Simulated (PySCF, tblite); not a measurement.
# ZnH₃F₃ (+2), an ion with solvent molecules as drawn: NMR shifts, interaction energy, infrared bands, spin-spin couplings and core binding energies, part 2 of 3

tblite 0.8.0 and PySCF 2.14.0. Atoms count from 0, parts from 1. The steps go on from the part before.

## 5. Interaction energy: wB97M-D3(BJ)/def2-TZVPD

The job: settings as JSON, then the geometry in Å.

```
{"job": {"kind": "inter", "xc": "wB97M-D3(BJ)", "basis": "def2-TZVPD", "pairs": true}, "charge": 2, "multiplicity": 1, "parts": [{"atoms": "0-0", "charge": 2, "multiplicity": 1}, {"atoms": "1-2", "charge": 0, "multiplicity": 1}, {"atoms": "3-4", "charge": 0, "multiplicity": 1}, {"atoms": "5-6", "charge": 0, "multiplicity": 1}]}
Zn    17.758706     9.775202    17.910611
F     18.705950    10.181695    19.267523
H    -26.204496   -14.663147   -24.963821
F     16.698402     9.348579    16.358581
H     16.853514     8.882579    15.554104
F    -25.785293   -14.265624   -24.189895
H    -26.399156   -13.746238   -23.655033
```

With the program's defaults for keys left out, this is: wB97M-D3(BJ)/def2-TZVPD interaction energy, counterpoise and uncorrected, gas phase.

The log of the run:

```text
part 1, own basis, geometry of the cluster
coarse grid: 7440 points
cycle   1  E = -1778.3778657505  dE =  6.210e-01  |g| = 7.434e-01  |ddm| = 1.622e+00
cycle   2  E = -1778.3476078998  dE =  3.026e-02  |g| = 1.194e+00  |ddm| = 3.928e-01
cycle   3  E = -1778.4300846729  dE = -8.248e-02  |g| = 1.177e-01  |ddm| = 2.113e-01
cycle   4  E = -1778.4309392151  dE = -8.545e-04  |g| = 2.640e-03  |ddm| = 2.695e-02
cycle   5  E = -1778.4309407273  dE = -1.512e-06  |g| = 1.361e-04  |ddm| = 2.297e-03
final grid: 13040 points
cycle   6  E = -1778.4308519655  dE = -5.088e-09  |g| = 2.506e-04  |ddm| = 1.667e-04
cycle   7  E = -1778.4308519617  dE =  3.816e-09  |g| = 3.599e-04  |ddm| = 1.214e-04
cycle   8  E = -1778.4308519693  dE = -7.591e-09  |g| = 3.198e-06  |ddm| = 6.966e-05
cycle   9  E = -1778.4308519693  dE = -2.728e-12  |g| = 8.279e-08  |ddm| = 2.950e-06
converged SCF energy = -1778.4308519693

part 2, own basis, geometry of the cluster
coarse grid: 7776 points
cycle   1  E = -99.7813697879  dE =  1.997e-01  |g| = 8.390e-01  |ddm| = 5.437e-01
cycle   2  E = -84.4771296603  dE =  1.530e+01  |g| = 2.609e+00  |ddm| = 3.407e+00
cycle   3  E = -99.7555981131  dE = -1.528e+01  |g| = 9.395e-01  |ddm| = 3.413e+00
cycle   4  E = -99.1484773189  dE =  6.071e-01  |g| = 1.313e+00  |ddm| = 1.407e+00
cycle   5  E = -99.2430716911  dE = -9.459e-02  |g| = 1.157e+00  |ddm| = 1.681e-01
cycle   6  E = -99.8322242584  dE = -5.892e-01  |g| = 6.634e-01  |ddm| = 1.375e+00
cycle   7  E = -99.2886610708  dE =  5.436e-01  |g| = 1.057e+00  |ddm| = 1.376e+00
cycle   8  E = -99.3154807121  dE = -2.682e-02  |g| = 1.002e+00  |ddm| = 5.592e-02
cycle   9  E = -99.8036350037  dE = -4.882e-01  |g| = 7.841e-01  |ddm| = 1.385e+00
cycle  10  E = -99.6293150511  dE =  1.743e-01  |g| = 1.265e+00  |ddm| = 2.412e-01
cycle  11  E = -99.7878583449  dE = -1.585e-01  |g| = 8.554e-01  |ddm| = 2.220e-01
...
cycle 183  E = -99.4714997921  dE = -1.649e-01  |g| = 1.623e+00  |ddm| = 1.487e+00
cycle 184  E = -99.4620566430  dE =  9.443e-03  |g| = 1.617e+00  |ddm| = 4.949e-02
cycle 185  E = -99.4707936100  dE = -8.737e-03  |g| = 1.593e+00  |ddm| = 2.528e-02
cycle 186  E = -99.4830193015  dE = -1.223e-02  |g| = 1.572e+00  |ddm| = 1.373e-02
cycle 187  E = -99.4900582158  dE = -7.039e-03  |g| = 1.556e+00  |ddm| = 7.790e-03
cycle 188  E = -99.5076714614  dE = -1.761e-02  |g| = 1.512e+00  |ddm| = 3.674e-02
cycle 189  E = -99.5304689889  dE = -2.280e-02  |g| = 1.462e+00  |ddm| = 2.648e-02
cycle 190  E = -99.7806260408  dE = -2.502e-01  |g| = 8.460e-01  |ddm| = 3.243e-01
not converged; second-order solver
second-order solver failed: KeyError
SCF not converged, last energy = -99.7806260408

part 3, own basis, geometry of the cluster
coarse grid: 7776 points
cycle   1  E = -100.4673370928  dE = -1.112e-01  |g| = 4.673e-01  |ddm| = 6.129e-01
cycle   2  E = -100.4701058101  dE = -2.769e-03  |g| = 5.169e-01  |ddm| = 3.864e-01
cycle   3  E = -100.5049361387  dE = -3.483e-02  |g| = 2.602e-02  |ddm| = 1.718e-01
cycle   4  E = -100.5050140040  dE = -7.787e-05  |g| = 5.270e-03  |ddm| = 1.073e-02
cycle   5  E = -100.5050190748  dE = -5.071e-06  |g| = 4.626e-04  |ddm| = 3.856e-03
final grid: 16976 points
cycle   6  E = -100.5050208646  dE = -7.631e-08  |g| = 1.148e-04  |ddm| = 8.615e-04
cycle   7  E = -100.5050208690  dE = -4.397e-09  |g| = 8.338e-05  |ddm| = 2.308e-04
cycle   8  E = -100.5050208700  dE = -9.407e-10  |g| = 2.562e-05  |ddm| = 4.080e-05
converged SCF energy = -100.5050208700

part 4, own basis, geometry of the cluster
coarse grid: 7776 points
cycle   1  E = -100.4646924009  dE = -1.274e-01  |g| = 4.710e-01  |ddm| = 6.066e-01
cycle   2  E = -100.4663619754  dE = -1.670e-03  |g| = 5.319e-01  |ddm| = 3.930e-01
cycle   3  E = -100.5035787569  dE = -3.722e-02  |g| = 2.628e-02  |ddm| = 1.764e-01
cycle   4  E = -100.5036588833  dE = -8.013e-05  |g| = 5.585e-03  |ddm| = 1.071e-02
cycle   5  E = -100.5036645631  dE = -5.680e-06  |g| = 5.034e-04  |ddm| = 3.979e-03
final grid: 16976 points
cycle   6  E = -100.5036341613  dE = -9.559e-08  |g| = 1.241e-04  |ddm| = 9.531e-04
cycle   7  E = -100.5036341677  dE = -6.466e-09  |g| = 7.835e-05  |ddm| = 2.532e-04
cycle   8  E = -100.5036341687  dE = -9.291e-10  |g| = 3.521e-05  |ddm| = 4.697e-05
cycle   9  E = -100.5036341690  dE = -2.794e-10  |g| = 3.238e-06  |ddm| = 4.303e-05
converged SCF energy = -100.5036341690

part 1, own basis, relaxed alone: E = -1778.4308519693 (as before)

part 2, own basis, relaxed alone
coarse grid: 7776 points
cycle   1  E = -100.4687830005  dE = -9.468e-02  |g| = 4.644e-01  |ddm| = 6.194e-01
cycle   2  E = -100.4724353514  dE = -3.652e-03  |g| = 5.042e-01  |ddm| = 3.810e-01
cycle   3  E = -100.5053125943  dE = -3.288e-02  |g| = 2.575e-02  |ddm| = 1.679e-01
cycle   4  E = -100.5053886336  dE = -7.604e-05  |g| = 5.015e-03  |ddm| = 1.077e-02
cycle   5  E = -100.5053932870  dE = -4.653e-06  |g| = 4.342e-04  |ddm| = 3.768e-03
final grid: 16976 points
cycle   6  E = -100.5053985557  dE = -6.424e-08  |g| = 1.079e-04  |ddm| = 8.240e-04
cycle   7  E = -100.5053985592  dE = -3.459e-09  |g| = 8.377e-05  |ddm| = 2.193e-04
cycle   8  E = -100.5053985601  dE = -9.171e-10  |g| = 2.029e-05  |ddm| = 3.773e-05
converged SCF energy = -100.5053985601

part 3, own basis, relaxed alone: E = -100.5053985601 (as before)

part 4, own basis, relaxed alone: E = -100.5053985601 (as before)
```

Wall time 6.7 s (1 thread of Intel Xeon Platinum 8488C, shared host); peak memory 0.39 GiB.

Why it failed: The job runs 5 SCFs, and not all converged: the worst ends at a gradient of 8.5e-01 after 190 cycles. The remedy is to start from other orbitals (another state, or a smaller basis): the driver's own restarts with a level shift or a second-order solver have failed already. Numbers from the part that failed are no properties of the molecule.

The likelier root: F1 lies 68 Å from the rest of its part, so a closed-shell part as drawn is torn, and the parts need drawing anew.

## 6. Interaction energy: PBE0-D3(BJ)/def2-TZVPD

The job: settings as JSON, then the geometry in Å.

```
{"job": {"kind": "inter", "xc": "PBE0", "basis": "def2-TZVPD", "disp": "d3bj"}, "charge": 2, "multiplicity": 1, "parts": [{"atoms": "0-0", "charge": 2, "multiplicity": 1}, {"atoms": "1-2", "charge": 0, "multiplicity": 1}, {"atoms": "3-4", "charge": 0, "multiplicity": 1}, {"atoms": "5-6", "charge": 0, "multiplicity": 1}]}
Zn    17.758706     9.775202    17.910611
F     18.705950    10.181695    19.267523
H    -26.204496   -14.663147   -24.963821
F     16.698402     9.348579    16.358581
H     16.853514     8.882579    15.554104
F    -25.785293   -14.265624   -24.189895
H    -26.399156   -13.746238   -23.655033
```

Level: PBE0-D3(BJ)/def2-TZVPD interaction energy, counterpoise and uncorrected, gas phase.

The log of the run:

```text
part 1, own basis, geometry of the cluster
coarse grid: 7440 points
cycle   1  E = -1778.0750441501  dE =  6.412e-01  |g| = 8.518e-01  |ddm| = 1.630e+00
cycle   2  E = -1778.0048256016  dE =  7.022e-02  |g| = 1.532e+00  |ddm| = 4.978e-01
cycle   3  E = -1778.1465914846  dE = -1.418e-01  |g| = 1.597e-01  |ddm| = 2.731e-01
cycle   4  E = -1778.1483677572  dE = -1.776e-03  |g| = 9.202e-04  |ddm| = 3.582e-02
cycle   5  E = -1778.1483679093  dE = -1.521e-07  |g| = 2.342e-05  |ddm| = 7.666e-04
final grid: 13040 points
cycle   6  E = -1778.1483509987  dE = -2.378e-10  |g| = 2.518e-06  |ddm| = 2.940e-05
converged SCF energy = -1778.1483509987

part 2, own basis, geometry of the cluster
coarse grid: 1712 points
cycle   1  E = -99.6558402369  dE =  3.295e-01  |g| = 8.599e-01  |ddm| = 5.502e-01
cycle   2  E = -84.2878068827  dE =  1.537e+01  |g| = 2.701e+00  |ddm| = 3.415e+00
cycle   3  E = -99.6380898155  dE = -1.535e+01  |g| = 9.277e-01  |ddm| = 3.420e+00
cycle   4  E = -99.0112996570  dE =  6.268e-01  |g| = 1.333e+00  |ddm| = 1.413e+00
cycle   5  E = -99.1254863290  dE = -1.142e-01  |g| = 1.141e+00  |ddm| = 1.880e-01
cycle   6  E = -99.6814393736  dE = -5.560e-01  |g| = 7.805e-01  |ddm| = 1.394e+00
cycle   7  E = -99.7139199167  dE = -3.248e-02  |g| = 6.607e-01  |ddm| = 6.208e-02
cycle   8  E = -84.6295874885  dE =  1.508e+01  |g| = 2.302e+00  |ddm| = 3.394e+00
cycle   9  E = -84.6249959722  dE =  4.592e-03  |g| = 2.307e+00  |ddm| = 2.754e+00
cycle  10  E = -84.6146160133  dE =  1.038e-02  |g| = 2.317e+00  |ddm| = 2.754e+00
cycle  11  E = -84.6155347068  dE = -9.187e-04  |g| = 2.316e+00  |ddm| = 5.885e-03
...
cycle 183  E = -99.6498113291  dE = -6.960e-02  |g| = 9.001e-01  |ddm| = 1.027e-01
cycle 184  E = -99.1059058748  dE =  5.439e-01  |g| = 1.155e+00  |ddm| = 1.389e+00
cycle 185  E = -99.0757976139  dE =  3.011e-02  |g| = 1.212e+00  |ddm| = 5.903e-02
cycle 186  E = -99.0079965272  dE =  6.780e-02  |g| = 1.335e+00  |ddm| = 7.748e-02
cycle 187  E = -99.0786177950  dE = -7.062e-02  |g| = 1.199e+00  |ddm| = 8.168e-02
cycle 188  E = -99.1949139955  dE = -1.163e-01  |g| = 9.540e-01  |ddm| = 1.735e-01
cycle 189  E = -99.2875141562  dE = -9.260e-02  |g| = 7.005e-01  |ddm| = 1.934e-01
cycle 190  E = -99.3106812396  dE = -2.317e-02  |g| = 1.706e+00  |ddm| = 1.491e+00
not converged; second-order solver
second-order solver failed: KeyError
SCF not converged, last energy = -99.3106812396

part 3, own basis, geometry of the cluster
coarse grid: 1712 points
cycle   1  E = -100.3524008180  dE = -5.031e-02  |g| = 4.977e-01  |ddm| = 6.185e-01
cycle   2  E = -100.3089915198  dE =  4.341e-02  |g| = 7.621e-01  |ddm| = 5.214e-01
cycle   3  E = -100.3932046922  dE = -8.421e-02  |g| = 2.337e-02  |ddm| = 2.962e-01
cycle   4  E = -100.3932846672  dE = -7.997e-05  |g| = 4.540e-03  |ddm| = 1.008e-02
cycle   5  E = -100.3932870108  dE = -2.344e-06  |g| = 3.760e-04  |ddm| = 1.354e-03
final grid: 16976 points
cycle   6  E = -100.3943469071  dE = -2.062e-05  |g| = 3.464e-03  |ddm| = 7.961e-03
cycle   7  E = -100.3943453808  dE =  1.526e-06  |g| = 4.828e-03  |ddm| = 2.928e-03
cycle   8  E = -100.3943485577  dE = -3.177e-06  |g| = 1.028e-04  |ddm| = 1.770e-03
cycle   9  E = -100.3943485591  dE = -1.359e-09  |g| = 1.998e-05  |ddm| = 4.054e-05
cycle  10  E = -100.3943485591  dE = -5.949e-11  |g| = 3.295e-06  |ddm| = 1.084e-05
converged SCF energy = -100.3943485591

part 4, own basis, geometry of the cluster
coarse grid: 1712 points
cycle   1  E = -100.3493850229  dE = -6.376e-02  |g| = 5.005e-01  |ddm| = 6.125e-01
cycle   2  E = -100.3013656072  dE =  4.802e-02  |g| = 7.842e-01  |ddm| = 5.317e-01
cycle   3  E = -100.3914607102  dE = -9.010e-02  |g| = 2.385e-02  |ddm| = 3.043e-01
cycle   4  E = -100.3915450226  dE = -8.431e-05  |g| = 4.922e-03  |ddm| = 1.037e-02
cycle   5  E = -100.3915478154  dE = -2.793e-06  |g| = 4.024e-04  |ddm| = 1.478e-03
final grid: 16976 points
cycle   6  E = -100.3928346898  dE = -2.300e-05  |g| = 2.677e-03  |ddm| = 8.835e-03
cycle   7  E = -100.3928337509  dE =  9.389e-07  |g| = 3.757e-03  |ddm| = 2.274e-03
cycle   8  E = -100.3928356923  dE = -1.941e-06  |g| = 9.944e-05  |ddm| = 1.385e-03
cycle   9  E = -100.3928356936  dE = -1.276e-09  |g| = 1.979e-05  |ddm| = 3.867e-05
cycle  10  E = -100.3928356936  dE = -5.627e-11  |g| = 3.264e-06  |ddm| = 9.763e-06
converged SCF energy = -100.3928356936

part 1, own basis, relaxed alone: E = -1778.1483509987 (as before)

part 2, own basis, relaxed alone
coarse grid: 1712 points
cycle   1  E = -100.3541178628  dE = -3.655e-02  |g| = 4.958e-01  |ddm| = 6.251e-01
cycle   2  E = -100.3144757323  dE =  3.964e-02  |g| = 7.436e-01  |ddm| = 5.127e-01
cycle   3  E = -100.3938766774  dE = -7.940e-02  |g| = 2.286e-02  |ddm| = 2.894e-01
cycle   4  E = -100.3939523870  dE = -7.571e-05  |g| = 4.216e-03  |ddm| = 9.797e-03
cycle   5  E = -100.3939543822  dE = -1.995e-06  |g| = 3.564e-04  |ddm| = 1.250e-03
final grid: 16976 points
cycle   6  E = -100.3948405642  dE = -1.869e-05  |g| = 3.993e-03  |ddm| = 7.572e-03
cycle   7  E = -100.3948386377  dE =  1.927e-06  |g| = 5.497e-03  |ddm| = 3.350e-03
cycle   8  E = -100.3948427255  dE = -4.088e-06  |g| = 9.871e-05  |ddm| = 2.012e-03
cycle   9  E = -100.3948427267  dE = -1.264e-09  |g| = 1.779e-05  |ddm| = 3.906e-05
cycle  10  E = -100.3948427268  dE = -4.729e-11  |g| = 3.079e-06  |ddm| = 1.025e-05
converged SCF energy = -100.3948427268

part 3, own basis, relaxed alone: E = -100.3948427268 (as before)

part 4, own basis, relaxed alone: E = -100.3948427268 (as before)
```

Wall time 3.5 s (1 thread of Intel Xeon Platinum 8488C, shared host); peak memory 0.39 GiB.

Why it failed: The job runs 5 SCFs, and not all converged: the worst ends at a gradient of 1.7e+00 after 190 cycles. Cure: start from other orbitals (another state, or a smaller basis): the driver's own restarts with a level shift or a second-order solver have failed already. Numbers from the part that failed are no properties of the molecule.

The likelier root: F1 lies 68 Å from the rest of its part, so a closed-shell part as drawn is torn, and the parts need drawing anew.

## 7. Interaction energy: MP2/def2-TZVPD

The job: settings as JSON, then the geometry in Å.

```
{"job": {"kind": "inter", "xc": "MP2", "basis": "def2-TZVPD"}, "charge": 2, "multiplicity": 1, "parts": [{"atoms": "0-0", "charge": 2, "multiplicity": 1}, {"atoms": "1-2", "charge": 0, "multiplicity": 1}, {"atoms": "3-4", "charge": 0, "multiplicity": 1}, {"atoms": "5-6", "charge": 0, "multiplicity": 1}]}
Zn    17.758706     9.775202    17.910611
F     18.705950    10.181695    19.267523
H    -26.204496   -14.663147   -24.963821
F     16.698402     9.348579    16.358581
H     16.853514     8.882579    15.554104
F    -25.785293   -14.265624   -24.189895
H    -26.399156   -13.746238   -23.655033
```

With the program's defaults for keys left out, this is: MP2/def2-TZVPD interaction energy, counterpoise and uncorrected, gas phase.

The log of the run:

```text
part 1, own basis, geometry of the cluster
final grid: 13040 points
cycle   1  E = -1776.8980198675  dE =  4.905e-01  |g| = 3.740e-01  |ddm| = 1.601e+00
cycle   2  E = -1776.9055137821  dE = -7.494e-03  |g| = 4.505e-01  |ddm| = 1.798e-01
cycle   3  E = -1776.9165585448  dE = -1.104e-02  |g| = 5.674e-02  |ddm| = 8.030e-02
cycle   4  E = -1776.9167516715  dE = -1.931e-04  |g| = 1.490e-03  |ddm| = 1.731e-02
cycle   5  E = -1776.9167521353  dE = -4.639e-07  |g| = 7.955e-05  |ddm| = 1.105e-03
cycle   6  E = -1776.9167521360  dE = -6.457e-10  |g| = 4.725e-06  |ddm| = 4.195e-05
converged SCF energy = -1776.9167521360

part 2, own basis, geometry of the cluster
final grid: 16976 points
cycle   1  E = -99.3670798581  dE =  1.475e-02  |g| = 7.108e-01  |ddm| = 5.447e-01
cycle   2  E = -84.2287162831  dE =  1.514e+01  |g| = 2.439e+00  |ddm| = 3.400e+00
cycle   3  E = -99.3617853103  dE = -1.513e+01  |g| = 7.371e-01  |ddm| = 3.402e+00
cycle   4  E = -99.4342726899  dE = -7.249e-02  |g| = 3.875e-01  |ddm| = 1.718e-01
cycle   5  E = -98.7069347427  dE =  7.273e-01  |g| = 1.400e+00  |ddm| = 1.359e+00
cycle   6  E = -98.7266581870  dE = -1.972e-02  |g| = 1.372e+00  |ddm| = 2.617e-02
cycle   7  E = -98.6834471355  dE =  4.321e-02  |g| = 1.431e+00  |ddm| = 1.382e+00
cycle   8  E = -98.7139656877  dE = -3.052e-02  |g| = 1.390e+00  |ddm| = 4.674e-02
cycle   9  E = -98.7230633068  dE = -9.098e-03  |g| = 1.376e+00  |ddm| = 1.181e-02
cycle  10  E = -98.7239335256  dE = -8.702e-04  |g| = 1.373e+00  |ddm| = 1.382e+00
cycle  11  E = -98.6658322531  dE =  5.810e-02  |g| = 1.467e+00  |ddm| = 1.378e+00
...
cycle 153  E = -99.1783720652  dE = -2.842e-01  |g| = 1.285e+00  |ddm| = 1.436e+00
cycle 154  E = -99.2051526808  dE = -2.678e-02  |g| = 1.192e+00  |ddm| = 5.060e-02
cycle 155  E = -99.2272844710  dE = -2.213e-02  |g| = 1.130e+00  |ddm| = 3.447e-02
cycle 156  E = -99.3073692789  dE = -8.008e-02  |g| = 8.992e-01  |ddm| = 1.243e-01
cycle 157  E = -99.3952070729  dE = -8.784e-02  |g| = 5.801e-01  |ddm| = 1.785e-01
cycle 158  E = -99.4557860290  dE = -6.058e-02  |g| = 1.626e-01  |ddm| = 2.270e-01
cycle 159  E = -98.6270924699  dE =  8.287e-01  |g| = 1.519e+00  |ddm| = 1.357e+00
cycle 160  E = -98.6756810083  dE = -4.859e-02  |g| = 1.449e+00  |ddm| = 8.326e-02
not converged; second-order solver
second-order solver failed: KeyError
SCF not converged, last energy = -98.6756810083

part 3, own basis, geometry of the cluster
final grid: 16976 points
cycle   1  E = -100.0343786403  dE = -1.866e-01  |g| = 4.049e-01  |ddm| = 5.977e-01
cycle   2  E = -100.0557239974  dE = -2.135e-02  |g| = 2.421e-01  |ddm| = 2.580e-01
cycle   3  E = -100.0630261982  dE = -7.302e-03  |g| = 2.398e-02  |ddm| = 8.372e-02
cycle   4  E = -100.0631591256  dE = -1.329e-04  |g| = 6.795e-03  |ddm| = 1.300e-02
cycle   5  E = -100.0631789133  dE = -1.979e-05  |g| = 1.605e-03  |ddm| = 5.685e-03
cycle   6  E = -100.0631805178  dE = -1.604e-06  |g| = 2.470e-04  |ddm| = 2.088e-03
cycle   7  E = -100.0631805581  dE = -4.024e-08  |g| = 1.996e-05  |ddm| = 4.538e-04
cycle   8  E = -100.0631805582  dE = -1.880e-10  |g| = 2.436e-06  |ddm| = 2.545e-05
converged SCF energy = -100.0631805582

part 4, own basis, geometry of the cluster
final grid: 16976 points
cycle   1  E = -100.0304275568  dE = -2.075e-01  |g| = 4.095e-01  |ddm| = 5.927e-01
cycle   2  E = -100.0524042767  dE = -2.198e-02  |g| = 2.517e-01  |ddm| = 2.633e-01
cycle   3  E = -100.0603527587  dE = -7.948e-03  |g| = 2.444e-02  |ddm| = 8.682e-02
cycle   4  E = -100.0605046062  dE = -1.518e-04  |g| = 7.443e-03  |ddm| = 1.358e-02
cycle   5  E = -100.0605294221  dE = -2.482e-05  |g| = 1.753e-03  |ddm| = 6.335e-03
cycle   6  E = -100.0605314107  dE = -1.989e-06  |g| = 2.661e-04  |ddm| = 2.342e-03
cycle   7  E = -100.0605314576  dE = -4.689e-08  |g| = 2.060e-05  |ddm| = 4.875e-04
cycle   8  E = -100.0605314578  dE = -1.943e-10  |g| = 2.506e-06  |ddm| = 2.620e-05
converged SCF energy = -100.0605314578

part 1, own basis, relaxed alone: E = -1776.9167521360 (as before)

part 2, own basis, relaxed alone
final grid: 16976 points
cycle   1  E = -100.0370458673  dE = -1.656e-01  |g| = 4.009e-01  |ddm| = 6.030e-01
cycle   2  E = -100.0578326380  dE = -2.079e-02  |g| = 2.338e-01  |ddm| = 2.534e-01
cycle   3  E = -100.0645968696  dE = -6.764e-03  |g| = 2.358e-02  |ddm| = 8.101e-02
cycle   4  E = -100.0647147836  dE = -1.179e-04  |g| = 6.219e-03  |ddm| = 1.255e-02
cycle   5  E = -100.0647306221  dE = -1.584e-05  |g| = 1.464e-03  |ddm| = 5.140e-03
cycle   6  E = -100.0647319057  dE = -1.284e-06  |g| = 2.296e-04  |ddm| = 1.856e-03
cycle   7  E = -100.0647319402  dE = -3.458e-08  |g| = 1.959e-05  |ddm| = 4.222e-04
cycle   8  E = -100.0647319404  dE = -1.848e-10  |g| = 2.363e-06  |ddm| = 2.496e-05
converged SCF energy = -100.0647319404

part 3, own basis, relaxed alone: E = -100.0647319404 (as before)

part 4, own basis, relaxed alone: E = -100.0647319404 (as before)
```

Run time: 0.9 s. Hardware: 1 thread of Intel Xeon Platinum 8488C, shared host; peak memory 0.39 GiB.

**What went wrong.** The job runs 5 SCFs, and not all converged: the worst ends at a gradient of 1.4e+00 after 160 cycles. The remedy is to start from other orbitals (another state, or a smaller basis): the driver's own restarts with a level shift or a second-order solver have failed already. Numbers from the part that failed are no properties of the molecule.

The likelier root: F1 lies 68 Å from the rest of its part, so a closed-shell part as drawn is torn, and the parts need drawing anew.

(Part 2 of 3 ends here.)
